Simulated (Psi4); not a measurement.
**InH3Cl− ([InClH3]-) at HF/def2-SVP (core potential, ints tolerance 1e-12, sweep point 6)**

What is the vertical electron affinity of InH3Cl− ([InClH3]-) at HF/def2-SVP (core potential, ints tolerance 1e-12, sweep point 6)? 

The calculation is run with Psi4 1.11.

4 further runs of the same task are left out: 4 set aside as unsound or not needed.

## 1. The structure to begin with

InH3Cl−: 5 atoms, total charge -1, spin state singlet. SMILES: `[H][In-]([H])([H])[Cl]`. The shape comes from GFN2-xTB, which is rough for such elements, and wasn't checked as a minimum.

Bond lengths: In1–Cl2 2.339 Å, In1–H3 1.697 Å, In1–H4 1.696 Å, In1–H5 1.697 Å. Angles: Cl2–In1–H3 106.6°, Cl2–In1–H4 106.7°, Cl2–In1–H5 106.7°, H3–In1–H4 111.9°, H3–In1–H5 112.2°, H4–In1–H5 112.2°.

## 2. A single-point energy at HF/def2-SVP (core potential, ints tolerance 1e-12, sweep point 6)

Input file job.inp:

```
memory 1600 mb

molecule molecule1 {
  -1 1
  In    -0.002150     0.000620    -0.175700
  Cl     0.012800    -0.020350     2.163640
  H      1.620790     0.013380    -0.670930
  H     -0.818090     1.410990    -0.645940
  H     -0.813350    -1.404640    -0.671060
  symmetry c1
}

set globals {
  reference      rhf
  puream         true
  scf_type       direct
  ints_tolerance 1e-12
  maxiter        60
}

result, w = energy("scf/def2-SVP", return_wfn=True)
```

Started as:

```sh
$ psi4 job.inp job.out -n 1
```

job.out:

```text
[...]
    !!!  WARNING: ECP capability is in beta. Please check occupations closely.  !!!
[...]
  Running in c1 symmetry.
[...]
  Nuclear repulsion =  109.245162222774425
[...]
  Multiplicity = 1
[...]
  Nalpha       = 21
  Nbeta        = 21
[...]
    Number of basis functions: 59
[...]
   @DF-RHF iter   1:  -650.32043247123420   -1.44863e+00   4.16918e-03 ADIIS/DIIS
[...]
   @RHF iter   9:  -650.35424066216979   -1.66542e-08   4.46868e-07 DIIS
[...]
    Orbital Energies [Eh]
    ---------------------
    Doubly Occupied:
       1A   -104.542946     2A    -10.306205     3A     -7.780746
       4A     -7.778955     5A     -7.778954     6A     -5.164786
       7A     -3.423125     8A     -3.419515     9A     -3.419502
      10A     -0.862623    11A     -0.813080    12A     -0.813032
      13A     -0.803357    14A     -0.803322    15A     -0.788495
      16A     -0.385050    17A     -0.252373    18A     -0.252274
      19A     -0.245246    20A     -0.191046    21A     -0.190666
[...]
  @RHF Final Energy:  -650.35424066216979
   => Energetics <=
    Nuclear Repulsion Energy =            109.2451622227744252
    One-Electron Energy =               -1199.1682096728120541
    Two-Electron Energy =                 439.5688067878677998
    Total Energy =                       -650.3542406621697864
[...]
 Multipole Moments:
 ------------------------------------------------------------------------------------
     Multipole            Electronic (a.u.)      Nuclear  (a.u.)        Total (a.u.)
 ------------------------------------------------------------------------------------
 L = 1.  Multiply by 2.5417464519 to convert [e a0] to [Debye]
 Dipole X            :         -0.2162867            0.2095658           -0.0067210
 Dipole Y            :          0.2771866           -0.2774338           -0.0002472
 Dipole Z            :        -32.0467010           31.6841329           -0.3625681
 Magnitude           :                                                    0.3626305
[...]
```

It took 3.6 s on 1 thread of Intel Xeon Platinum 8259CL at 2.50GHz (Skylake/Cascade Lake), shared host; peak memory 0.2 GiB.

## 3. Doublet [InH3Cl]2−, same level

Input file input.dat:

```
memory 1600 mb

molecule m {
  -2 2
  In    -0.002150     0.000620    -0.175700
  Cl     0.012800    -0.020350     2.163640
  H      1.620790     0.013380    -0.670930
  H     -0.818090     1.410990    -0.645940
  H     -0.813350    -1.404640    -0.671060
  symmetry c1
}

set {
  basis          def2-SVP
  reference      uhf
  puream         true
  scf_type       direct
  ints_tolerance 1e-12
  maxiter        150
}

E = energy('hf')
```

Started as:

```sh
$ psi4 -n 1 input.dat output.dat
```

output.dat:

```text
[...]
    !!!  WARNING: ECP capability is in beta. Please check occupations closely.  !!!
[...]
  Running in c1 symmetry.
[...]
  Nuclear repulsion =  109.245162222774425
[...]
  Multiplicity = 2
[...]
  Nalpha       = 22
  Nbeta        = 21
[...]
    Number of basis functions: 59
[...]
   @DF-UHF iter   1:  -649.97731536421884   -1.10552e+00   5.98048e-03 DIIS/ADIIS
[...]
   @UHF iter  12:  -650.08714145148224   -4.19252e-08   7.67241e-07 DIIS
[...]
   @S^2 Observed:                7.554726782E-01
[...]
    Orbital Energies [Eh]
    ---------------------
    Alpha Occupied:
       1A   -104.366528     2A    -10.131145     3A     -7.605503
       4A     -7.603133     5A     -7.603132     6A     -4.976424
       7A     -3.234149     8A     -3.231525     9A     -3.231512
      10A     -0.690298    11A     -0.624127    12A     -0.624070
      13A     -0.615155    14A     -0.615128    15A     -0.608588
      16A     -0.206864    17A     -0.083101    18A     -0.083033
      19A     -0.078358    20A     -0.010429    21A     -0.010054
      22A      0.260595
    Alpha Virtual:
      23A      0.461665    24A      0.461920    25A      0.554494
[...]
  @UHF Final Energy:  -650.08714145148224
   => Energetics <=
    Nuclear Repulsion Energy =            109.2451622227744252
    One-Electron Energy =               -1206.5015257762595411
    Two-Electron Energy =                 447.1692221020027773
    Total Energy =                       -650.0871414514822391
  UHF NO Occupations:
  HONO-2 :   20  A 1.9994900
  HONO-1 :   21  A 1.9983637
[...]
 Multipole Moments:
 ------------------------------------------------------------------------------------
     Multipole            Electronic (a.u.)      Nuclear  (a.u.)        Total (a.u.)
 ------------------------------------------------------------------------------------
 L = 1.  Multiply by 2.5417464519 to convert [e a0] to [Debye]
 Dipole X            :         -0.2039024            0.2095658            0.0056634
 Dipole Y            :          0.2601457           -0.2774338           -0.0172881
 Dipole Z            :        -30.0769771           31.6841329            1.6071558
 Magnitude           :                                                    1.6072587
[...]
```

Wall time 3.6 s (1 thread of Intel Xeon Platinum 8259CL at 2.50GHz (Skylake/Cascade Lake), shared host); peak memory 0.2 GiB.

## 4. Results

Level: HF/def2-SVP (core potential, ints tolerance 1e-12, sweep point 6).

| quantity | value |
| --- | --- |
| singlet InH3Cl−: total energy | -650.35424 Eh |
| singlet InH3Cl−: HOMO energy | -5.19 eV |
| singlet InH3Cl−: LUMO energy | 7.43 eV |
| singlet InH3Cl−: HOMO–LUMO gap (to an unbound level, set by the basis) | 12.62 eV |
| doublet [InH3Cl]2−: total energy | -650.08714 Eh |
| doublet [InH3Cl]2−: HOMO energy (highest over α and β) | 7.09 eV |
| doublet [InH3Cl]2−: LUMO energy (lowest over α and β) | 12.55 eV |
| doublet [InH3Cl]2−: ⟨S²⟩ | 0.755 |
| vertical electron affinity (to the doublet dianion) | -7.268 eV |

The dianion lies 7.27 eV (701 kJ/mol) above the anion: the electron isn't bound at this level, and such a value depends on the basis. Without diffuse functions anions come out too high. Hartree–Fock misses the correlation that binds many anions. The HOMO (doublet [InH3Cl]2−) lies at positive energy, 7.09 eV: the electron is unbound at this level or held by a compact basis; values depend on the basis.
